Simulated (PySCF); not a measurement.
# TiH₄S₄ (-2): ligand-field states, part 2 of 2

PySCF 2.14.0. Atoms count from 0.

### 6 Ligand-field states: state-averaged CASSCF (angle to the S4 axis at 65°) in water

The job: settings as JSON, then the geometry in Å.

```
{"job": {"kind": "lf", "basis": {"metal": "x2c-TZVPall", "ligand": "x2c-SVPall"}, "nevpt": true, "solvent": "water", "reuse": true}, "charge": -2, "metal": "Ti", "open_shell": "d2"}
Ti     0.000000     0.000000     0.000000
S      1.589324     1.589324     1.048093
H      0.816157     2.682919     1.153748
S     -1.589324    -1.589324     1.048093
H     -0.816157    -2.682919     1.153748
S     -1.589324     1.589324    -1.048093
H     -2.682919     0.816157    -1.153748
S      1.589324    -1.589324    -1.048093
H      2.682919    -0.816157    -1.153748
```

Method: state-averaged CASSCF of the metal d shell, SC-NEVPT2 on the averaged canonical orbitals, state-interaction spin-orbit coupling.

Output:

```text
basis functions 140, electrons 92, active (2e, 5o)
start from the orbitals of the previous structure
stage 1: DIIS on the effective Fock matrix, level shift 0.30
cycle   1  E = -2448.7729469831  dE = -2.449e+03  max|g| = 6.874e-01
cycle   2  E = -2449.2817693255  dE = -5.088e-01  max|g| = 2.458e-01
cycle   3  E = -2449.3441796567  dE = -6.241e-02  max|g| = 9.555e-02
cycle   4  E = -2449.3567112684  dE = -1.253e-02  max|g| = 3.119e-02
cycle   5  E = -2449.3594024359  dE = -2.691e-03  max|g| = 1.922e-02
cycle   6  E = -2449.3602605504  dE = -8.581e-04  max|g| = 1.424e-02
cycle   7  E = -2449.3606322776  dE = -3.717e-04  max|g| = 7.905e-03
cycle   8  E = -2449.3607478034  dE = -1.155e-04  max|g| = 4.656e-03
cycle   9  E = -2449.3607809712  dE = -3.317e-05  max|g| = 2.863e-03
cycle  10  E = -2449.3607919627  dE = -1.099e-05  max|g| = 1.710e-03
cycle  11  E = -2449.3607960957  dE = -4.133e-06  max|g| = 1.026e-03
cycle  12  E = -2449.3607974755  dE = -1.380e-06  max|g| = 5.900e-04
cycle  13  E = -2449.3607979645  dE = -4.889e-07  max|g| = 3.865e-04
cycle  14  E = -2449.3607981456  dE = -1.811e-07  max|g| = 2.578e-04
cycle  15  E = -2449.3607982156  dE = -7.004e-08  max|g| = 1.676e-04
cycle  16  E = -2449.3607982435  dE = -2.788e-08  max|g| = 1.059e-04
cycle  17  E = -2449.3607982530  dE = -9.473e-09  max|g| = 6.585e-05
cycle  18  E = -2449.3607982569  dE = -3.906e-09  max|g| = 4.043e-05
cycle  19  E = -2449.3607982586  dE = -1.743e-09  max|g| = 2.799e-05
cycle  20  E = -2449.3607982594  dE = -7.940e-10  max|g| = 1.305e-05
cycle  21  E = -2449.3607982596  dE = -2.024e-10  max|g| = 8.980e-06
converged average energy = -2449.3607982596

 mult deg   label        CASSCF/cm-1   NEVPT2/cm-1
   3   1   3B                  0.0           0.0
   3   2   3E               2490.1        2543.8
   3   1   3A               5952.1        6439.3
   1   1   1B               9872.5        8109.6
   3   2   3E               8572.5        8691.1
   1   1   1A              11144.0        8788.6
   3   1   3B               9900.0       10950.9
   1   2   1E              13648.0       11674.3
   1   1   1A              17123.9       15229.4
   1   1   1B              16461.5       15231.6
   1   2   1E              17448.0       15698.1
   3   2   3E              17360.1       16144.4
   1   1   1B              17984.6       16309.0
   3   1   3A              19069.0       17073.9
   1   1   1A              22878.6       21264.0
   1   1   1B              22857.7       21662.1
   1   1   1A              25386.7       23458.7
   1   2   1E              25149.0       23991.2
   1   1   1A              44305.1       37777.4

spin-orbit levels / cm-1
      0.00  x1  3B 1.00
      3.00  x2  3B 1.00
   2519.04  x1  3E 1.00
   2527.73  x1  3E 1.00
   2554.46  x2  3E 1.00
   2575.95  x1  3E 1.00
   2582.80  x1  3E 1.00
   6446.09  x1  3A 1.00
   6447.18  x2  3A 1.00
   8077.11  x1  1B 0.94 3E 0.06
   8658.38  x1  3E 1.00
   8690.16  x1  3E 0.93 1B 0.06
   8698.95  x2  3E 1.00
   8713.00  x1  3E 0.72 1A 0.28
   8743.72  x1  3E 1.00
   8833.52  x1  1A 0.72 3E 0.28
  10961.68  x2  3B 1.00
  10967.85  x1  3B 1.00
  11683.34  x2  1E 1.00
  15220.39  x1  1B 0.98
  15239.79  x1  1A 1.00
  15708.35  x2  1E 1.00
  16117.69  x1  3E 0.99
  16124.22  x1  3E 1.00
  16153.96  x2  3E 1.00
  16184.39  x1  3E 0.99
  16204.84  x1  3E 0.98
  16321.41  x1  1B 0.99
  17086.87  x2  3A 1.00
  17089.46  x1  3A 0.99
```

Run time: 11 s. Hardware: 1 thread of Intel Xeon Platinum 8259CL at 2.50GHz, shared host; peak memory 0.38 GiB.

In short:

| quantity | value |
| --- | --- |
| spin-orbit constant ζ | 101 cm⁻¹ |

Powder susceptibility:

| T (K) | χT (cm³ K/mol) | μ(eff) |
| --- | --- | --- |
| 2 | 0.663 | 2.30 |
| 20 | 0.899 | 2.68 |
| 100 | 0.942 | 2.75 |
| 300 | 1.039 | 2.88 |

### 7 Ligand-field states: state-averaged CASSCF (angle to the S4 axis at 72°) in water

The job: settings as JSON, then the geometry in Å.

```
{"job": {"kind": "lf", "basis": {"metal": "x2c-TZVPall", "ligand": "x2c-SVPall"}, "nevpt": true, "solvent": "water", "reuse": true}, "charge": -2, "metal": "Ti", "open_shell": "d2"}
Ti     0.000000     0.000000     0.000000
S      1.667796     1.667796     0.766362
H      0.902540     2.769302     0.843616
S     -1.667796    -1.667796     0.766362
H     -0.902540    -2.769302     0.843616
S     -1.667796     1.667796    -0.766362
H     -2.769302     0.902540    -0.843616
S      1.667796    -1.667796    -0.766362
H      2.769302    -0.902540    -0.843616
```

Level: state-averaged CASSCF of the metal d shell, SC-NEVPT2 on the averaged canonical orbitals, state-interaction spin-orbit coupling.

Output:

```text
basis functions 140, electrons 92, active (2e, 5o)
start from the orbitals of the previous structure
stage 1: DIIS on the effective Fock matrix, level shift 0.30
cycle   1  E = -2448.2809816583  dE = -2.448e+03  max|g| = 9.259e-01
cycle   2  E = -2449.2111441113  dE = -9.302e-01  max|g| = 3.129e-01
cycle   3  E = -2449.3244472965  dE = -1.133e-01  max|g| = 9.118e-02
cycle   4  E = -2449.3467193427  dE = -2.227e-02  max|g| = 4.712e-02
cycle   5  E = -2449.3522857455  dE = -5.566e-03  max|g| = 3.030e-02
cycle   6  E = -2449.3538118309  dE = -1.526e-03  max|g| = 2.132e-02
cycle   7  E = -2449.3544596979  dE = -6.479e-04  max|g| = 1.390e-02
cycle   8  E = -2449.3546954115  dE = -2.357e-04  max|g| = 8.339e-03
cycle   9  E = -2449.3547671741  dE = -7.176e-05  max|g| = 5.125e-03
cycle  10  E = -2449.3547900040  dE = -2.283e-05  max|g| = 3.068e-03
cycle  11  E = -2449.3547981252  dE = -8.121e-06  max|g| = 1.832e-03
cycle  12  E = -2449.3548007964  dE = -2.671e-06  max|g| = 1.059e-03
cycle  13  E = -2449.3548017077  dE = -9.113e-07  max|g| = 6.078e-04
cycle  14  E = -2449.3548020338  dE = -3.262e-07  max|g| = 3.444e-04
cycle  15  E = -2449.3548021471  dE = -1.132e-07  max|g| = 2.076e-04
cycle  16  E = -2449.3548021896  dE = -4.256e-08  max|g| = 1.329e-04
cycle  17  E = -2449.3548022039  dE = -1.428e-08  max|g| = 8.529e-05
cycle  18  E = -2449.3548022098  dE = -5.913e-09  max|g| = 5.451e-05
cycle  19  E = -2449.3548022125  dE = -2.615e-09  max|g| = 3.346e-05
cycle  20  E = -2449.3548022134  dE = -9.964e-10  max|g| = 1.981e-05
cycle  21  E = -2449.3548022137  dE = -2.992e-10  max|g| = 1.206e-05
cycle  22  E = -2449.3548022139  dE = -1.060e-10  max|g| = 7.376e-06
converged average energy = -2449.3548022139

 mult deg   label        CASSCF/cm-1   NEVPT2/cm-1
   3   1   3B                  0.0           0.0
   3   2   3E               2451.4        3231.5
   3   1   3A               5590.7        7065.8
   1   1   1B               9274.5        7803.8
   3   2   3E               8682.6        8874.1
   1   1   1A              11773.1        9600.9
   1   2   1E              13998.6       12695.5
   3   1   3B              12218.5       13675.4
   1   1   1A              15922.5       14234.2
   1   2   1E              16424.8       15065.9
   1   1   1B              16157.1       15816.3
   1   1   1B              17738.0       16925.1
   3   2   3E              19198.7       19426.4
   3   1   3A              22697.8       21650.9
   1   1   1B              24390.7       23830.9
   1   1   1A              27983.4       25874.2
   1   1   1A              26852.0       26120.1
   1   2   1E              27848.8       27801.9
   1   1   1A              48074.6       43514.1

spin-orbit levels / cm-1
      0.00  x1  3B 1.00
      2.23  x2  3B 1.00
   3216.49  x1  3E 1.00
   3222.89  x1  3E 1.00
   3238.94  x2  3E 1.00
   3249.32  x1  3E 1.00
   3257.30  x1  3E 1.00
   7072.10  x2  3A 1.00
   7072.69  x1  3A 1.00
   7783.27  x1  1B 0.97
   8841.58  x1  3E 1.00
   8864.91  x1  3E 0.97
   8881.90  x2  3E 1.00
   8917.70  x1  3E 0.99
   8922.36  x1  3E 1.00
   9617.21  x1  1A 0.99
  12701.31  x2  1E 1.00
  13683.86  x2  3B 1.00
  13684.70  x1  3B 1.00
  14242.46  x1  1A 1.00
  15074.66  x2  1E 1.00
  15820.48  x1  1B 1.00
  16934.28  x1  1B 1.00
  19419.04  x1  3E 1.00
  19422.26  x1  3E 1.00
  19435.12  x2  3E 1.00
  19447.62  x1  3E 1.00
  19448.63  x1  3E 1.00
  21659.53  x2  3A 1.00
  21660.91  x1  3A 1.00
```

Run time: 11 s. Hardware: 1 thread of Intel Xeon Platinum 8259CL at 2.50GHz, shared host; peak memory 0.36 GiB.

From this job:

| quantity | value |
| --- | --- |
| spin-orbit constant ζ | 102 cm⁻¹ |

Powder susceptibility:

| T (K) | χT (cm³ K/mol) | μ(eff) |
| --- | --- | --- |
| 2 | 0.771 | 2.48 |
| 20 | 0.921 | 2.71 |
| 100 | 0.955 | 2.76 |
| 300 | 1.033 | 2.87 |

### 8 Ligand-field states: state-averaged CASSCF (angle to the S4 axis at 80°) in water

The job: settings as JSON, then the geometry in Å.

```
{"job": {"kind": "lf", "basis": {"metal": "x2c-TZVPall", "ligand": "x2c-SVPall"}, "nevpt": true, "solvent": "water", "reuse": true}, "charge": -2, "metal": "Ti", "open_shell": "d2"}
Ti     0.000000     0.000000     0.000000
S      1.726983     1.726983     0.430647
H      0.967693     2.834455     0.474060
S     -1.726983    -1.726983     0.430647
H     -0.967693    -2.834455     0.474060
S     -1.726983     1.726983    -0.430647
H     -2.834455     0.967693    -0.474060
S      1.726983    -1.726983    -0.430647
H      2.834455    -0.967693    -0.474060
```

With the program's defaults for keys left out, this is: state-averaged CASSCF of the metal d shell, SC-NEVPT2 on the averaged canonical orbitals, state-interaction spin-orbit coupling.

Output:

```text
basis functions 140, electrons 92, active (2e, 5o)
start from the orbitals of the previous structure
stage 1: DIIS on the effective Fock matrix, level shift 0.30
cycle   1  E = -2447.9836255001  dE = -2.448e+03  max|g| = 1.054e+00
cycle   2  E = -2449.1671479998  dE = -1.184e+00  max|g| = 3.636e-01
cycle   3  E = -2449.3084711348  dE = -1.413e-01  max|g| = 1.086e-01
cycle   4  E = -2449.3357826475  dE = -2.731e-02  max|g| = 4.924e-02
cycle   5  E = -2449.3431131357  dE = -7.330e-03  max|g| = 3.768e-02
cycle   6  E = -2449.3450745828  dE = -1.961e-03  max|g| = 2.640e-02
cycle   7  E = -2449.3458933624  dE = -8.188e-04  max|g| = 1.765e-02
cycle   8  E = -2449.3462179506  dE = -3.246e-04  max|g| = 1.076e-02
cycle   9  E = -2449.3463269820  dE = -1.090e-04  max|g| = 6.682e-03
cycle  10  E = -2449.3463630828  dE = -3.610e-05  max|g| = 4.032e-03
cycle  11  E = -2449.3463750190  dE = -1.194e-05  max|g| = 2.413e-03
cycle  12  E = -2449.3463789984  dE = -3.979e-06  max|g| = 1.431e-03
cycle  13  E = -2449.3463804054  dE = -1.407e-06  max|g| = 8.251e-04
cycle  14  E = -2449.3463808999  dE = -4.944e-07  max|g| = 4.753e-04
cycle  15  E = -2449.3463810207  dE = -1.209e-07  max|g| = 2.800e-04
cycle  16  E = -2449.3463810802  dE = -5.953e-08  max|g| = 1.680e-04
cycle  17  E = -2449.3463811079  dE = -2.762e-08  max|g| = 1.286e-04
cycle  18  E = -2449.3463811195  dE = -1.166e-08  max|g| = 8.589e-05
cycle  19  E = -2449.3463811246  dE = -5.036e-09  max|g| = 4.978e-05
cycle  20  E = -2449.3463811265  dE = -1.900e-09  max|g| = 3.805e-05
cycle  21  E = -2449.3463811273  dE = -8.099e-10  max|g| = 2.898e-05
cycle  22  E = -2449.3463811276  dE = -3.229e-10  max|g| = 2.020e-05
cycle  23  E = -2449.3463811277  dE = -1.419e-10  max|g| = 1.442e-05
cycle  24  E = -2449.3463811278  dE = -7.276e-11  max|g| = 1.028e-05
cycle  25  E = -2449.3463811279  dE = -4.002e-11  max|g| = 7.496e-06
converged average energy = -2449.3463811279

 mult deg   label        CASSCF/cm-1   NEVPT2/cm-1
   3   1   3B                  0.0           0.0
   3   2   3E               2353.5        3774.9
   1   1   1B               8791.8        7582.0
   3   1   3A               5345.8        7845.5
   1   1   1A              11624.7        8994.2
   3   2   3E               8596.3        9095.4
   1   2   1E              13993.6       13103.7
   1   1   1A              15634.5       14716.3
   1   2   1E              15879.0       15251.3
   1   1   1B              15960.0       16632.1
   3   1   3B              14560.8       16730.8
   1   1   1B              17755.4       17858.6
   3   2   3E              21754.3       23573.1
   1   1   1B              26077.8       26330.7
   3   1   3A              26629.5       26763.0
   1   1   1A              29910.7       27689.5
   1   1   1A              31021.1       31428.3
   1   2   1E              30826.2       32124.4
   1   1   1A              53465.5       51287.7

spin-orbit levels / cm-1
      0.00  x1  3B 1.00
      1.81  x2  3B 1.00
   3772.20  x1  3E 1.00
   3777.06  x1  3E 1.00
   3777.43  x1  3E 1.00
   3780.55  x2  3E 1.00
   3786.67  x1  3E 1.00
   7566.13  x1  1B 0.99
   7850.72  x2  3A 1.00
   7852.26  x1  3A 1.00
   8971.60  x1  1A 0.84 3E 0.16
   9060.13  x1  3E 1.00
   9079.15  x1  3E 0.99
   9102.27  x2  3E 1.00
   9144.24  x1  3E 1.00
   9178.21  x1  3E 0.84 1A 0.16
  13111.05  x2  1E 1.00
  14723.00  x1  1A 1.00
  15256.80  x2  1E 1.00
  16637.85  x1  1B 1.00
  16736.60  x1  3B 1.00
  16738.17  x2  3B 1.00
  17867.39  x1  1B 1.00
  23574.13  x1  3E 1.00
  23577.60  x1  3E 1.00
  23580.53  x2  3E 1.00
  23580.66  x1  3E 1.00
  23583.40  x1  3E 1.00
  26341.31  x1  1B 1.00
  26769.96  x2  3A 1.00
```

Run time: 12 s. Hardware: 1 thread of Intel Xeon Platinum 8259CL at 2.50GHz, shared host; peak memory 0.42 GiB.

In short:

| quantity | value |
| --- | --- |
| spin-orbit constant ζ | 104 cm⁻¹ |

Powder susceptibility:

| T (K) | χT (cm³ K/mol) | μ(eff) |
| --- | --- | --- |
| 2 | 0.828 | 2.57 |
| 20 | 0.934 | 2.73 |
| 100 | 0.963 | 2.77 |
| 300 | 1.029 | 2.87 |

### 9 Ligand-field states: state-averaged CASSCF (angle to the S4 axis at 90°) in water

The job: settings as JSON, then the geometry in Å.

```
{"job": {"kind": "lf", "basis": {"metal": "x2c-TZVPall", "ligand": "x2c-SVPall"}, "nevpt": true, "solvent": "water", "reuse": true}, "charge": -2, "metal": "Ti", "open_shell": "d2"}
Ti     0.000000     0.000000     0.000000
S      1.753625     1.753625     0.000000
H      0.997021     2.863782     0.000000
S     -1.753625    -1.753625     0.000000
H     -0.997021    -2.863782     0.000000
S     -1.753625     1.753625     0.000000
H     -2.863782     0.997021     0.000000
S      1.753625    -1.753625     0.000000
H      2.863782    -0.997021     0.000000
```

With the program's defaults for keys left out, this is: state-averaged CASSCF of the metal d shell, SC-NEVPT2 on the averaged canonical orbitals, state-interaction spin-orbit coupling.

Output:

```text
basis functions 140, electrons 92, active (2e, 5o)
start from the orbitals of the previous structure
stage 1: DIIS on the effective Fock matrix, level shift 0.30
cycle   1  E = -2447.2721438356  dE = -2.447e+03  max|g| = 1.535e+00
cycle   2  E = -2449.0625636436  dE = -1.790e+00  max|g| = 6.026e-01
cycle   3  E = -2449.2791347731  dE = -2.166e-01  max|g| = 2.130e-01
cycle   4  E = -2449.3214532602  dE = -4.232e-02  max|g| = 7.150e-02
cycle   5  E = -2449.3339512731  dE = -1.250e-02  max|g| = 5.040e-02
cycle   6  E = -2449.3373836996  dE = -3.432e-03  max|g| = 3.436e-02
cycle   7  E = -2449.3387939833  dE = -1.410e-03  max|g| = 2.349e-02
cycle   8  E = -2449.3393867928  dE = -5.928e-04  max|g| = 1.463e-02
cycle   9  E = -2449.3395962891  dE = -2.095e-04  max|g| = 9.168e-03
cycle  10  E = -2449.3396708320  dE = -7.454e-05  max|g| = 5.285e-03
cycle  11  E = -2449.3396998566  dE = -2.902e-05  max|g| = 3.083e-03
cycle  12  E = -2449.3397098756  dE = -1.002e-05  max|g| = 1.912e-03
cycle  13  E = -2449.3397133547  dE = -3.479e-06  max|g| = 1.155e-03
cycle  14  E = -2449.3397144418  dE = -1.087e-06  max|g| = 6.694e-04
cycle  15  E = -2449.3397147836  dE = -3.419e-07  max|g| = 3.985e-04
cycle  16  E = -2449.3397148924  dE = -1.088e-07  max|g| = 2.178e-04
cycle  17  E = -2449.3397149341  dE = -4.171e-08  max|g| = 1.584e-04
cycle  18  E = -2449.3397149563  dE = -2.218e-08  max|g| = 1.171e-04
cycle  19  E = -2449.3397149737  dE = -1.739e-08  max|g| = 8.693e-05
cycle  20  E = -2449.3397149824  dE = -8.661e-09  max|g| = 4.798e-05
cycle  21  E = -2449.3397149848  dE = -2.432e-09  max|g| = 3.731e-05
cycle  22  E = -2449.3397149859  dE = -1.100e-09  max|g| = 2.713e-05
cycle  23  E = -2449.3397149862  dE = -3.333e-10  max|g| = 1.836e-05
cycle  24  E = -2449.3397149864  dE = -1.301e-10  max|g| = 1.354e-05
cycle  25  E = -2449.3397149864  dE = -8.276e-11  max|g| = 8.857e-06
converged average energy = -2449.3397149864

 mult deg   label        CASSCF/cm-1   NEVPT2/cm-1
   3   1   3Bg                 0.0           0.0
   3   2   3Eg              2260.3        3999.0
   1   1   1Bg              8571.1        7495.5
   1   1   1Ag             11258.0        8254.6
   3   1   3Ag              5263.0        8359.6
   3   2   3Eg              8542.8        9356.2
   1   2   1Eg             13709.3       12957.7
   1   1   1Ag             15852.6       15473.6
   1   2   1Eg             15906.1       15831.8
   1   1   1Bg             15902.9       17184.0
   1   1   1Bg             17855.0       18503.8
   3   1   3Bg             15825.5       18660.7
   3   2   3Eg             23412.6       26242.1
   1   1   1Bg             26948.6       27914.4
   1   1   1Ag             30799.5       28628.7
   3   1   3Ag             28959.1       29942.3
   1   1   1Ag             33485.7       34736.2
   1   2   1Eg             32627.9       34864.9
   1   1   1Ag             57296.6       56685.2

spin-orbit levels / cm-1
      0.00  x1  3Bg 1.00
      1.67  x2  3Bg 1.00
   3992.32  x1  3Eg 1.00
   4002.40  x1  3Eg 1.00
   4004.01  x2  3Eg 1.00
   4004.04  x1  3Eg 1.00
   4008.28  x1  3Eg 1.00
   7482.50  x1  1Bg 0.99
   8259.77  x1  1Ag 0.99
   8364.30  x2  3Ag 1.00
   8366.81  x1  3Ag 0.99
   9317.03  x1  3Eg 1.00
   9333.00  x1  3Eg 0.99
   9362.41  x2  3Eg 1.00
   9408.05  x1  3Eg 1.00
   9413.94  x1  3Eg 0.99
  12965.73  x2  1Eg 1.00
  15479.78  x1  1Ag 1.00
  15836.82  x2  1Eg 1.00
  17189.82  x1  1Bg 1.00
  18501.51  x1  1Bg 0.95 3Bg 0.05
  18667.18  x2  3Bg 1.00
  18676.39  x1  3Bg 0.95 1Bg 0.05
  26232.47  x1  3Eg 1.00
  26239.36  x1  3Eg 1.00
  26248.96  x2  3Eg 1.00
  26255.22  x1  3Eg 1.00
  26258.66  x1  3Eg 1.00
  27927.52  x1  1Bg 1.00
  28637.15  x1  1Ag 1.00
```

It took 12 s on 1 thread of Intel Xeon Platinum 8259CL at 2.50GHz, shared host; peak memory 0.39 GiB.

From this job:

| quantity | value |
| --- | --- |
| spin-orbit constant ζ | 106 cm⁻¹ |

Powder susceptibility:

| T (K) | χT (cm³ K/mol) | μ(eff) |
| --- | --- | --- |
| 2 | 0.847 | 2.60 |
| 20 | 0.939 | 2.74 |
| 100 | 0.965 | 2.78 |
| 300 | 1.028 | 2.87 |

### 10 Ligand field across the series

From the NEVPT2 states (cm⁻¹; the spread is that of the fitted one-electron ligand-field levels):

| step | setting | ground state | next state | orbital spread | Racah B | ζ | μ(eff), 300 K |
| --- | --- | --- | --- | --- | --- | --- | --- |
| 2 | as given | 3B | 3E at 2017 | 6608 | 604 | 100 | 2.89 |
| 3 | angle to the S4 axis at 45 | 3B | 3E at 3135 | 5881 | 599 | 99 | 2.88 |
| 4 | angle to the S4 axis at 50 | 3B | 3E at 2342 | 5425 | 599 | 99 | 2.88 |
| 5 | angle to the S4 axis at 60 | 3B | 3E at 2127 | 8055 | 623 | 100 | 2.89 |
| 6 | angle to the S4 axis at 65 | 3B | 3E at 2544 | 9614 | 649 | 101 | 2.88 |
| 7 | angle to the S4 axis at 72 | 3B | 3E at 3232 | 12603 | 684 | 102 | 2.87 |
| 8 | angle to the S4 axis at 80 | 3B | 3E at 3775 | 17858 | 720 | 104 | 2.87 |
| 9 | angle to the S4 axis at 90 | 3Bg | 3Eg at 3999 | 21199 | 743 | 106 | 2.87 |

### 11 What came out

What follows sums up all 2 parts.

| quantity | value |
| --- | --- |
| spin-orbit constant ζ (step 2, state-averaged CASSCF in water) | 100 cm⁻¹ |
| ground multiplicity, μ(eff) at 300 K (step 2, 4 donors at 2.48 Å) | 3, 2.89 μB |
| ground multiplicity, μ(eff) at 300 K (step 3, 4 donors at 2.48 Å) | 3, 2.88 μB |
| ground multiplicity, μ(eff) at 300 K (step 4, 4 donors at 2.48 Å) | 3, 2.88 μB |
| ground multiplicity, μ(eff) at 300 K (step 5, 4 donors at 2.48 Å) | 3, 2.89 μB |
| ground multiplicity, μ(eff) at 300 K (step 6, 4 donors at 2.48 Å) | 3, 2.88 μB |
| ground multiplicity, μ(eff) at 300 K (step 7, 4 donors at 2.48 Å) | 3, 2.87 μB |
| ground multiplicity, μ(eff) at 300 K (step 8, 4 donors at 2.48 Å) | 3, 2.87 μB |
| ground multiplicity, μ(eff) at 300 K (step 9, 4 donors at 2.48 Å) | 3, 2.87 μB |

In words: In step 2, χT goes from 0.57 at 2 K to 1.05 cm³ K/mol at 300 K, as higher levels fill or mix in. The spread of the ligand-field levels runs from 5425 cm⁻¹ (angle to the S4 axis at 50) to 21199 cm⁻¹ (angle to the S4 axis at 90); μ(eff) at 300 K: 2.87 to 2.89 μB.
